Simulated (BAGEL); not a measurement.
**C2H6MgN (SMILES C[N](C)[Mg]): ROHF/6-31G(d) (density fitting with qzvpp-jkfit, spherical functions)**

What is the vertical doublet–quartet gap of C2H6MgN at ROHF/6-31G* (density fitting with qzvpp-jkfit, spherical functions)? 

The results are computed with BAGEL 1.2.2.

2 further runs of the same task are left out: 2 set aside as unsound or not needed. Runs told in other sessions of the task aren't counted.

### Step 1. Starting point

The species is C2H6MgN (10 atoms), meant as a doublet with charge 0. As SMILES, `C[N](C)[Mg]`. Geometry: relaxed at PBE0-D4/def2-TZVP.

Bond lengths: C1–N2 1.437 Å, N2–C3 1.437 Å, N2–Mg4 1.913 Å, C1–H5 1.104 Å, C1–H6 1.097 Å, C1–H7 1.104 Å, C3–H8 1.097 Å, C3–H9 1.104 Å, C3–H10 1.104 Å. Some angles: C1–N2–C3 111.0°, C1–N2–Mg4 124.5°, C3–N2–Mg4 124.5°, N2–C1–H5 112.5°, N2–C1–H6 111.4°, N2–C1–H7 112.4°, N2–C3–H8 111.4°, N2–C3–H9 112.5°, N2–C3–H10 112.5°, H5–C1–H6 106.9°.

### Step 2. The energy at ROHF/6-31G(d) (density fitting with qzvpp-jkfit, spherical functions)

input.json

```json
{ "bagel": [

{
  "title": "molecule",
  "basis": "6-31gs.json",
  "df_basis": "qzvpp-jkfit",
  "angstrom": true,
  "geometry": [
    { "atom": "C", "xyz": [   -0.423900,    1.110100,   -0.128400 ] },
    { "atom": "N", "xyz": [   -0.433000,   -0.320700,   -0.257200 ] },
    { "atom": "C", "xyz": [    0.753700,   -0.896200,    0.312200 ] },
    { "atom": "Mg", "xyz": [   -1.837600,   -1.325900,   -1.079500 ] },
    { "atom": "H", "xyz": [    0.438800,    1.574100,   -0.638200 ] },
    { "atom": "H", "xyz": [   -1.327200,    1.557100,   -0.560600 ] },
    { "atom": "H", "xyz": [   -0.376400,    1.438400,    0.924900 ] },
    { "atom": "H", "xyz": [    0.754100,   -1.988700,    0.218100 ] },
    { "atom": "H", "xyz": [    0.859500,   -0.667100,    1.387300 ] },
    { "atom": "H", "xyz": [    1.675100,   -0.532100,   -0.175700 ] }
  ]
},
{
  "title": "rohf",
  "nopen": 1
},
{
  "title": "print",
  "file": "orbitals.molden",
  "orbitals": true
}

]}
```

The basis set 6-31G* is read from a file made from the Basis Set Exchange's data (not shown).

Launch:

```bash
$ BAGEL_NUM_THREADS=1 BAGEL input.json > input.out
```

What it wrote:

```text
* using 1 threads per process

  ===============================================================
  ===============================================================

  *** Geometry ***

  { "atom" : "C", "xyz" : [     -0.801055,      2.097785,     -0.242641 ] },
  { "atom" : "N", "xyz" : [     -0.818251,     -0.606035,     -0.486038 ] },
  { "atom" : "C", "xyz" : [      1.424287,     -1.693573,      0.589972 ] },
  { "atom" : "Mg", "xyz" : [     -3.472561,     -2.505588,     -2.039959 ] },
  { "atom" : "H", "xyz" : [      0.829212,      2.974618,     -1.206023 ] },
  { "atom" : "H", "xyz" : [     -2.508045,      2.942493,     -1.059380 ] },
  { "atom" : "H", "xyz" : [     -0.711293,      2.718182,      1.747808 ] },
  { "atom" : "H", "xyz" : [      1.425042,     -3.758098,      0.412149 ] },
  { "atom" : "H", "xyz" : [      1.624220,     -1.260636,      2.621617 ] },
  { "atom" : "H", "xyz" : [      3.165480,     -1.005523,     -0.332025 ] },

  Number of auxiliary basis functions:      447

  Since a DF basis is specified, we compute 2- and 3-index integrals:
    o Being stored without compression. Storage requirement is 0.019 GB

  Number of basis functions:       72
  Number of electrons      :       37

    * METHOD: MOLECULE                             0.15

  *** Open-shell HF ***

  === Nuclear Repulsion ===
   136.7156179414

      * DIIS with orbital gradients will be used.

  === ROHF iteration (6-31gs.json) ===
      0       -333.02703464          0.04240875           0.06
      1       -333.14722433          0.03200510           0.06
      2       -333.19715796          0.02272717           0.06
      3       -333.24291956          0.00164550           0.06
      4       -333.24413300          0.00066783           0.06
      5       -333.24434968          0.00021403           0.05
      6       -333.24439886          0.00003965           0.05
      7       -333.24440718          0.00000739           0.05
      8       -333.24440791          0.00000248           0.05
      9       -333.24440797          0.00000094           0.06
     10       -333.24440795          0.00000031           0.06
     11       -333.24440795          0.00000010           0.06
     12       -333.24440795          0.00000003           0.06
     13       -333.24440795          0.00000001           0.06
    * SCF iteration converged.

    * S^2 (ROHF) is 0.7500

    * Permanent dipole moment:
           (    0.397871,     0.284777,     0.233345) a.u.

    * METHOD: ROHF                                 0.88

    * METHOD: PRINT                                0.01

  ===============================================================
```

Wall time 1.3 s (1 thread of AMD EPYC 9R45 (Zen 5), shared host); peak memory 0.093 GiB.

### Step 3. The quartet

hf.json

```json
{ "bagel": [

{
  "title": "molecule",
  "basis": "6-31gs.json",
  "df_basis": "qzvpp-jkfit",
  "angstrom": "true",
  "geometry": [
    { "atom": "C", "xyz": [      -0.423900,       1.110100,      -0.128400 ] },
    { "atom": "N", "xyz": [      -0.433000,      -0.320700,      -0.257200 ] },
    { "atom": "C", "xyz": [       0.753700,      -0.896200,       0.312200 ] },
    { "atom": "Mg", "xyz": [      -1.837600,      -1.325900,      -1.079500 ] },
    { "atom": "H", "xyz": [       0.438800,       1.574100,      -0.638200 ] },
    { "atom": "H", "xyz": [      -1.327200,       1.557100,      -0.560600 ] },
    { "atom": "H", "xyz": [      -0.376400,       1.438400,       0.924900 ] },
    { "atom": "H", "xyz": [       0.754100,      -1.988700,       0.218100 ] },
    { "atom": "H", "xyz": [       0.859500,      -0.667100,       1.387300 ] },
    { "atom": "H", "xyz": [       1.675100,      -0.532100,      -0.175700 ] }
  ]
},

{
  "title": "rohf",
  "nopen": 3
},

{
  "title": "print",
  "file": "orbitals.molden",
  "orbitals": "true"
}

]}
```

The basis set 6-31G* is read from a file made from the Basis Set Exchange's data (not shown).

Launch:

```bash
$ BAGEL_NUM_THREADS=1 BAGEL hf.json > hf.out
```

What it wrote:

```text
* using 1 threads per process

  ===============================================================
  ===============================================================

  *** Geometry ***

  { "atom" : "C", "xyz" : [     -0.801055,      2.097785,     -0.242641 ] },
  { "atom" : "N", "xyz" : [     -0.818251,     -0.606035,     -0.486038 ] },
  { "atom" : "C", "xyz" : [      1.424287,     -1.693573,      0.589972 ] },
  { "atom" : "Mg", "xyz" : [     -3.472561,     -2.505588,     -2.039959 ] },
  { "atom" : "H", "xyz" : [      0.829212,      2.974618,     -1.206023 ] },
  { "atom" : "H", "xyz" : [     -2.508045,      2.942493,     -1.059380 ] },
  { "atom" : "H", "xyz" : [     -0.711293,      2.718182,      1.747808 ] },
  { "atom" : "H", "xyz" : [      1.425042,     -3.758098,      0.412149 ] },
  { "atom" : "H", "xyz" : [      1.624220,     -1.260636,      2.621617 ] },
  { "atom" : "H", "xyz" : [      3.165480,     -1.005523,     -0.332025 ] },

  Number of auxiliary basis functions:      447

  Since a DF basis is specified, we compute 2- and 3-index integrals:
    o Being stored without compression. Storage requirement is 0.019 GB

  Number of basis functions:       72
  Number of electrons      :       37

    * METHOD: MOLECULE                             0.15

  *** Open-shell HF ***

  === Nuclear Repulsion ===
   136.7156179414

      * DIIS with orbital gradients will be used.

  === ROHF iteration (6-31gs.json) ===
      0       -332.99720442          0.02801893           0.05
      1       -333.12201768          0.01388360           0.06
      2       -333.14967714          0.00733858           0.05
      3       -333.15683896          0.00204823           0.05
      4       -333.15869021          0.00053294           0.05
      5       -333.15900774          0.00016676           0.05
      6       -333.15904679          0.00003418           0.05
      7       -333.15906282          0.00001393           0.05
      8       -333.15906547          0.00000223           0.05
      9       -333.15906630          0.00000082           0.05
     10       -333.15906638          0.00000032           0.05
     11       -333.15906641          0.00000010           0.06
     12       -333.15906641          0.00000004           0.06
     13       -333.15906642          0.00000002           0.06
     14       -333.15906641          0.00000001           0.06
     15       -333.15906641          0.00000001           0.06
    * SCF iteration converged.

    * S^2 (ROHF) is 3.7500

    * Permanent dipole moment:
           (   -1.950121,    -1.395341,    -1.140799) a.u.

    * METHOD: ROHF                                 0.96

    * METHOD: PRINT                                0.01

  ===============================================================
```

It took 1.3 s on 1 thread of AMD EPYC 9R45 (Zen 5), shared host; peak memory 0.094 GiB.

### Step 4. Summary of results

At ROHF/6-31G* (density fitting with qzvpp-jkfit, spherical functions):

| quantity | value |
| --- | --- |
| doublet: total energy | -333.24441 Eh |
| doublet: dipole moment | 1.38 D |
| doublet: ⟨S²⟩ | 0.750 |
| quartet: total energy | -333.15907 Eh |
| quartet: dipole moment | 6.75 D |
| quartet: ⟨S²⟩ | 3.750 |
| vertical energy of the quartet above the doublet | 2.322 eV |

At this shape the quartet lies 2.32 eV (54 kcal/mol) above the doublet.
